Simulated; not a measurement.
**NiTe2 (CdCl2 (3R octahedral) bulk): independent-particle optics**

Aim: the dielectric function of NiTe2 (CdCl2 (3R octahedral) bulk) in the independent-particle picture, and how it depends on the functional. Plan: optics with PBE on 6×6×6; optics with r2SCAN on 6×6×6.

Method: plane waves, PAW; no local fields, no excitons.

3 further runs of the same task are left out: 3 that didn't finish.

## (1) Starting point

Symmetry: R-3m, No. 166, trigonal system. The conventional cell has a = 3.762 Å, b = 3.762 Å, c = 17.390 Å, α = 90.00°, β = 90.00°, γ = 120.00°. Ni (site symmetry -3m) has 6 Te at 2.56 Å as nearest neighbours. Around Te (site symmetry 3m) lie 3 Ni at 2.56 Å.

As a file:

```
CELL_PARAMETERS angstrom
1.88121 1.08612 5.79651
-1.88121 1.08612 5.79651
0.00000 -2.17223 5.79651
ATOMIC_POSITIONS crystal
Ni 0.00000 0.00000 0.00000
Te 0.25564 0.25564 0.25564
Te 0.74436 0.74436 0.74436
```

Cell and atoms come from an earlier r2SCAN+rVV10 relaxation. No spin polarisation is used; should the compound be magnetic, its bands and low-energy spectrum would differ. No run includes spin-orbit coupling, which matters for Te.

## (2) Optics, PBE

input.yaml reads:

```yaml
crystal:
  lattice:
    - [1.88120904, 1.0861165456, 5.7965096019]
    - [-1.88120904, 1.0861165456, 5.7965096019]
    - [0.0, -2.1722330913, 5.7965096019]
  atoms:
    - { symbol: Ni, position: [0.0, 0.0, 0.0] }
    - { symbol: Te, position: [0.2556360968, 0.2556360968, 0.2556360968] }
    - { symbol: Te, position: [0.7443639032, 0.7443639032, 0.7443639032] }
kpoints:
  mp_grid: { grid: [6, 6, 6] }
hamiltonian:
  xc: pbe
scf:
  occupations: { method: fermi_dirac, width: 0.02 }
output:
  optics:
    e_range: [0, 12]
    de: 0.05
    sigma: 0.1
    bands: { spectra_wanted_up_to: 12 }
```

The run is started by

```bash
dft run input.yaml --threads 4 --pin off --max-ram 3686MiB --backend cpu --events-out ev --progress --plain --runs-dir out
```

Log:

```text
Warning: RAYON_NUM_THREADS=4 ignored (pool sized by the plan → 4); use --threads N
basis.fft_grid_basis auto: the FFT boxes are laid along the combinations [[1, 0, -1], [0, 1, -1], [0, 0, 1]] of the cell's own vectors, 3.762, 3.762 and 6.190 Å long. The dense box has 27×27×45 points. Along the cell's own vectors, as sized, it would have 45×45×45, 2.78 times as many. Of the 12 symmetry operations that the crystal satisfies within crystal.symmetry.tolerance (time reversal apart; of a slab, those that keep its plane) the dense box along the cell's own vectors carries 12, and the one as laid loses 8 of those. basis.fft_grid_basis: typed keeps the cell's own vectors: state it where this run's energies or levels are differenced outside the engine with another run's, or held beside a run that keeps those vectors.
Engine: dft, aarch64-unknown-linux-gnu
Pseudopotentials: kind: paw
Pseudopotential: Ni, paw, valence charge 18, recommended cutoff 420 eV (normal), Ni.paw
Pseudopotential: Te, paw, valence charge 16, recommended cutoff 420 eV (normal), Te.paw
Functional definition: PBE
  parameter kappa = 0.804
  parameter beta = 0.06672455060314922
  exchange = pbe_x(kappa = kappa, mu = beta*pi^2/3)
  correlation = pbe_c(beta = beta)
Crystal: 3 atoms, lattice volume = 71.061 Å³
Basis set: ecut = 420 eV, 1399 PW (Γ), FFT grids on a1−a3, a2−a3, a3
Bands: 30, of which v1, the nominal top of the filled ones, is band 25 counted from 1 (24 counted from 0)
Symmetry: 12 space group operations
Space group: R-3m (ITA 166), of the structure as read, at distance tolerance 4.1e-5 Å
k-points: 32 of 216
Non-local potential: Ni, projectors of the file, l = 0: 3, l = 1: 2, l = 2: 3, l = 3: 1
Non-local potential: Te, projectors of the file, l = 0: 2, l = 1: 2, l = 2: 2, l = 3: 2
PAW form: soft (Blöchl's): semilocal exchange-correlation on the pseudo side does not see the compensation charge
PAW one-centre angular grid: Ni, 590 points (default); XC on 64 Gauss nodes
PAW one-centre angular grid: Te, 590 points (default); XC on 64 Gauss nodes
Initial density: superposition of atomic densities (neutral atoms: chi_scale 0, normalization atom), corrected by the library's trained network
Initial wavefunctions: pseudopotential atomic-orbital guess
Functional: x = pbe(κ = 0.804, μ = 0.2195149727645171), c = pbe(β = 0.06672455060314922)
SCF iter   1: F=—  HF=-19800.162940 eV  |F-HF|=—  |Δ(HF+E_count)|=         —  Δρ=7.84e-3  dr2=3.76e-2  ethr=1.77e-3  ⟨swp⟩=6.9  Hψ=4215  notcnv=0
preconditioner: auto → LDOS  [metal: Δε(μ)=0.038 eV  Ē_g=8.215 eV  σ=0.020 eV  W_gap=0.37  n_scr=22 (ndim 8)  ℏωp=20.7 eV  f_vac=0.028  D(μ)=3.56/eV (n_scr^D=28)  β→1.0]
SCF iter   2: F=—  HF=-19800.160279 eV  |F-HF|=—  |Δ(HF+E_count)|=   2.66e-3  Δρ=2.22e-3  dr2=4.02e-3  ethr=7.52e-5  ⟨swp⟩=2.0  Hψ=1550  notcnv=0  defer=22
SCF iter   3: F=—  HF=-19800.160702 eV  |F-HF|=—  |Δ(HF+E_count)|=   4.24e-4  Δρ=3.18e-3  dr2=5.52e-3  ethr=8.05e-6  ⟨swp⟩=2.6  Hψ=1708  notcnv=0  defer=22
SCF iter   4: F=—  HF=-19800.160183 eV  |F-HF|=—  |Δ(HF+E_count)|=   5.19e-4  Δρ=1.04e-3  dr2=4.25e-4  ethr=8.05e-6  ⟨swp⟩=2.0  Hψ=1279  notcnv=0  defer=22
SCF iter   5: F=—  HF=-19800.160150 eV  |F-HF|=—  |Δ(HF+E_count)|=   3.31e-5  Δρ=1.41e-4  dr2=1.21e-5  ethr=8.50e-7  ⟨swp⟩=2.0  Hψ=1222  notcnv=0  defer=22
SCF iter   6: F=—  HF=-19800.160156 eV  |F-HF|=—  |Δ(HF+E_count)|=   5.82e-6  Δρ=9.94e-5  dr2=5.34e-6  ethr=2.42e-8  ⟨swp⟩=2.0  Hψ=1602  notcnv=0  defer=22
SCF iter   7: F=—  HF=-19800.160153 eV  |F-HF|=—  |Δ(HF+E_count)|=   2.95e-6  Δρ=3.52e-5  dr2=7.19e-7  ethr=1.07e-8  ⟨swp⟩=1.0  Hψ=938  notcnv=0  defer=22
SCF iter   8: F=—  HF=-19800.160154 eV  |F-HF|=—  |Δ(HF+E_count)|=   1.40e-6  Δρ=4.76e-6  dr2=2.81e-8  ethr=1.44e-9  ⟨swp⟩=2.0  Hψ=1194  notcnv=0  defer=22
SCF iter   9: F=—  HF=-19800.160154 eV  |F-HF|=—  |Δ(HF+E_count)|=   1.12e-8  Δρ=1.17e-6  dr2=1.47e-9  ethr=5.63e-11  ⟨swp⟩=2.1  Hψ=1308  notcnv=0  defer=22
SCF iter  10: F=—  HF=-19800.160154 eV  |F-HF|=—  |Δ(HF+E_count)|=  6.55e-10  Δρ=6.89e-7  dr2=2.72e-10  ethr=2.94e-12  ⟨swp⟩=2.0  Hψ=1244  notcnv=0  defer=22
SCF iter  11: F=—  HF=-19800.160154 eV  |F-HF|=—  |Δ(HF+E_count)|=  3.27e-11  Δρ=5.38e-7  dr2=1.55e-10  ethr=1.00e-12  ⟨swp⟩=1.2  Hψ=944  notcnv=0  defer=22
SCF iter  12: F=-19800.160154 eV  HF=-19800.160154 eV  |F-HF|=7.28e-12  |Δ(HF+E_count)|=  3.64e-12  Δρ=8.48e-8  dr2=3.81e-12  ethr=1.00e-12  ⟨swp⟩=4.7  Hψ=2882  notcnv=0
SCF 1 converged in 12 iterations: F = -19800.160154 eV  dr2 = 3.81e-12
NSCF: frozen V_eff on 32 k-points
Optics k sum: 0 of 32 k-points
[...]
output.optics: what the bands over the 47 summed would add to eps1, eps2 and the energy-loss function is held between a lower and an upper bound (8 Lanczos steps). eps1, eps2 and their loss function (loss_summed_bands) are given on every row as the summed bands alone make them. Along an axis, on a row where the two bounds hold the loss function to about 1 % of the greater of itself and 0.5 % of |1/eps|, its cell (loss_completed) is given, with the completed eps1 and eps2 that it is formed of (a cell that is left empty reads nan in the table and null in the record). The two bounds hold it so along every axis on all 240 rows up to 12.000 eV. The run works to bound the rows up to 12.000 eV and no higher ones: a peak of the loss function over that energy may be left empty with no warning. To have the run work for it, set output.optics.bands.spectra_wanted_up_to to a higher energy. perfect_screening_sum, loss_f_sum_n_eff and, beside carriers, perfect_screening_limit are those of loss_summed_bands: over the bounded function the two sums would run over rows that are not all bounded, and lack what the bands left out lay past the top of the energy grid. Bounded is said of the bands left out alone, which are those that the basis at basis.ecutwfc holds: it says nothing of that cutoff, of the k-point mesh, of what the sum inside its cells errs by (eps2_relative_error), of the factors of all_electron_strengths, nor of how far the SCF is converged. The bands left out are taken at the k-points, and what their mean over the points' cells stands off that by is in neither bound: the run's estimate of it, which the test of a row counts in, is 0.03 % of |eps| at the most among the values given; where the mean stood off by over 0.5 % the points' spread read 0.1 to 3 times that
SCF converged after 12 iterations
Free energy (F): -19800.160154 eV
Harris-Foulkes:  -19800.160154 eV  (|F-HF|=7.28e-12)
Internal energy: -19800.155745 eV  (E = F + TS)
E sigma→0 (E₀):  -19800.157950 eV
Entropy (-TS):   -0.004409 eV (-1.470 meV/atom)
Fermi energy:    11.611786 eV
--- Per-component energies (eV) ---
  E_band       = -851.713441
  E_kinetic    = 646.078843
  E_local      = -7627.161060  (includes V_loc(G=0)·N_el)
  E_nonlocal   = 16.331226
  E_hartree    = 3860.174758
  E_xc         = -334.048120
  E_vxc        = -318.605465  (∫ρ·V_xc dr)
  E_paw        = -10956.398507  (= ΣΔE_a)
  E_vpaw       = -1288.706764  (= ΣTr[D̂ρ^β])
  E_aug_tail   = 0.000097  (compensation charges beyond the density's cutoff)
  E_ewald      = -5405.132983
  E_smearing   = -0.004409  (= −TS)
  E_closure    = 0.000000  (closes the sum)
  Σ components = -19800.160154   (vs F -19800.160154, Δ=0.00e0)
--- Band table (eV; the first three rows and the last of 32) ---
  k-point 0: bands = ["-92.0246", "-52.4322", "-52.4322", "-52.4217", "-25.5703", "-25.5703", "-25.5676", "-25.5665", "-25.5631", "-25.5631", "-25.5537", "-25.5537", "-25.5457", "-25.5457", "-2.0130", "0.6501", "5.6777", "8.0297", "8.0297", "9.3189", "9.3189", "9.7966", "12.2388", "12.2388", "13.1145", "13.1379", "13.1379", "15.9867", "17.6571", "17.6571"]
  k-point 1: bands = ["-92.0246", "-52.4324", "-52.4323", "-52.4216", "-25.5704", "-25.5700", "-25.5667", "-25.5655", "-25.5635", "-25.5622", "-25.5532", "-25.5514", "-25.5468", "-25.5451", "-1.6775", "0.7515", "6.0697", "7.7130", "8.1028", "9.0165", "9.2101", "9.6944", "10.6363", "11.5810", "11.6605", "12.9390", "12.9881", "16.2129", "18.1943", "18.8242"]
  k-point 2: bands = ["-92.0245", "-52.4329", "-52.4324", "-52.4216", "-25.5706", "-25.5691", "-25.5666", "-25.5656", "-25.5612", "-25.5609", "-25.5518", "-25.5486", "-25.5469", "-25.5430", "-0.7606", "0.8588", "6.5386", "7.2898", "7.6902", "8.2221", "9.1460", "9.3013", "9.7179", "10.2629", "10.4639", "12.3161", "12.6576", "15.4734", "17.1957", "19.2594"]
  k-point 31: bands = ["-92.0246", "-52.4322", "-52.4322", "-52.4216", "-25.5678", "-25.5678", "-25.5676", "-25.5665", "-25.5631", "-25.5631", "-25.5536", "-25.5536", "-25.5484", "-25.5484", "-1.6184", "-0.2632", "7.7995", "8.0693", "8.0693", "9.3200", "9.3200", "9.6891", "10.3995", "11.8664", "11.8664", "13.4111", "13.4111", "16.3963", "17.7398", "18.1666"]
```

Run time: 92 s. Hardware: 4 threads of Arm Neoverse V1, shared host; peak memory 0.98 GiB.

From the head of optics.tsv:

```
# eps2_relative_error = 0.0020
# drude_weight_relative_error = 0.0500
# drude_damping_ev = 0e0
# drude_plasma_energy_squared_ev2(xx yy zz xy xz yz) = 26.445125 26.445125 17.542201 -0.000000 -0.000000 0.000000
# drude_plasma_energy_ev(xx yy zz) = 5.142482 5.142482 4.188341
# f_sum_n_eff(xx yy zz) = 20.826768 20.826768 20.583353 of n_electrons = 50.000000
# n_bands = 47
# n_bands_set_by = photon_energy
# valid_up_to_ev = 17.792303
```

The dielectric function from optics.tsv (yy equals xx), one row in 6 (narrow peaks fall between the rows):

```csv
E (eV),ε₂ xx,ε₂ zz,ε₁ xx,ε₁ zz
0.05,16.42,19.55,-10491.00,-6940.70
0.35,35.47,17.34,-147.46,-102.26
0.65,48.67,33.96,-49.03,-19.21
0.95,30.16,27.90,-14.09,-0.36
1.25,32.15,27.10,-9.75,-6.46
1.55,26.13,18.35,-12.39,-6.36
1.85,19.69,12.97,-9.39,-2.54
2.15,14.18,12.48,-9.25,-1.83
2.45,11.93,8.70,-5.33,-0.77
2.75,9.60,7.53,-5.01,2.46
3.05,8.41,8.94,-4.37,4.51
3.35,6.99,12.62,-3.06,1.85
3.65,5.20,10.21,-2.34,1.34
3.95,5.12,11.96,-0.21,0.68
4.25,4.31,9.85,1.12,-1.83
4.55,6.77,8.22,5.09,-1.54
4.85,9.09,6.90,1.44,-1.87
5.15,9.62,6.54,-0.21,-1.42
5.45,8.17,5.50,-2.43,-1.53
5.75,5.97,4.37,-2.39,-0.55
6.05,5.83,5.33,-1.60,1.08
6.35,5.03,6.52,-1.85,-0.01
6.65,4.49,6.25,-1.04,-1.26
6.95,5.02,5.06,-1.23,-1.80
7.25,4.29,4.27,-1.41,-1.29
7.55,3.93,3.95,-1.15,-0.99
7.85,3.93,4.06,-0.61,-0.46
8.15,4.40,4.32,-0.84,-0.63
8.45,4.33,4.54,-1.11,-0.81
8.75,4.18,4.29,-1.47,-1.65
9.05,3.75,3.71,-1.78,-1.72
9.35,3.44,3.39,-1.65,-1.55
9.65,3.24,3.14,-1.85,-1.64
9.95,2.78,2.98,-1.92,-1.74
10.25,2.51,2.53,-1.75,-1.77
10.55,2.22,2.22,-1.72,-1.70
10.85,2.07,1.95,-1.55,-1.46
11.15,1.90,1.85,-1.50,-1.28
11.45,1.77,1.75,-1.38,-1.20
11.75,1.62,1.69,-1.31,-1.09
```

Tallest peaks of ε₂ (mean of the periodic axes): 27.3 at 0.15 eV, 52.3 at 0.55 eV, 32.2 at 1.15 eV. The bands are partly filled, so the low end hangs on the mesh and the damping.

(Continued in part 2 of 2.)
